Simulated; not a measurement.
# MgHgO2: a single-point run

The task is a single-point run on MgHgO2. The structure is shown as the input types it. The cell is built on a prototype (ordering on zincblende) and needn't be the phase found in nature.

Program: an electronic-structure code. Level of theory: density functional or hybrid calculation with the settings of its input, plane waves (as first typed). These are calculated values, not measurements.

5 further runs of the same task are left out: 5 that didn't finish.

## (1) The system as given

Symmetry: R3m, No. 160, trigonal system. Conventional cell: a = 3.364 Å, b = 3.364 Å, c = 17.572 Å, α = 90.00°, β = 90.00°, γ = 120.00°. Mg (site symmetry 3m) is surrounded by 4 O at 1.93 to 2.02 Å. Around Hg (site symmetry 3m) lie 4 O at 2.21 to 2.26 Å. Around O (site symmetry 3m) lie 3 Mg at 2.02 Å and 1 Hg at 2.21 Å. Around O (site symmetry 3m) lie 1 Mg at 1.93 Å and 3 Hg at 2.26 Å.

Coordinates:

```
CELL_PARAMETERS angstrom
1.68192 0.97105 5.85723
-1.68192 0.97105 5.85723
0.00000 -1.94211 5.85723
ATOMIC_POSITIONS crystal
Mg 0.00087 0.00087 0.00087
Hg 0.49191 0.49191 0.49191
O 0.36626 0.36626 0.36626
O 0.89096 0.89096 0.89096
```

## (2) The calculation

Contents of input.yaml:

```yaml
crystal:
  lattice:
    - [1.6819155201, 0.9710543783, 5.8572291701]
    - [-1.6819155201, 0.9710543783, 5.8572291701]
    - [0.0, -1.9421087566, 5.8572291701]
  atoms:
    - { symbol: Mg, position: [1.0008676252, 0.0008676252, 0.0008676252] }
    - { symbol: Hg, position: [0.491911492, 0.491911492, 0.491911492] }
    - { symbol: O, position: [0.3662607151, 0.3662607151, 0.3662607151] }
    - { symbol: O, position: [0.8909601678, 0.8909601678, 0.8909601678] }
kpoints:
  mp_grid: { grid: [6, 6, 6] }
hamiltonian:
  xc: r2scan
scf:
  occupations: { method: gaussian, width: 1.5 }
  n_extra_bands: 5
output:
  forces: true
  stress: true
  eigenvalues: true
```

On the command line:

```sh
dft run input.yaml --threads 4 --pin off --max-ram 3686MiB --backend cpu --events-out ev --progress --plain --runs-dir out
```

**Question.** How will this run end, and is anything wrong with its input?

The program finished normally. Convergence says nothing about whether the input makes sense.

Look at the input: scf.occupations.method is gaussian; scf.occupations.width is 1.5. The width is far wider than usual, so occupations near the Fermi level are blurred and the entropy term grows.

The test: set scf.occupations.method to fermi_dirac and scf.occupations.width to 0.02.

Of two timed runs behind this (inputs of 4 atoms), the shorter took 2.7 s of wall time and the longer 2.8 s, on 4 threads (processor not recorded). For example: r2SCAN single point, 2.8 s. The program was a development build.
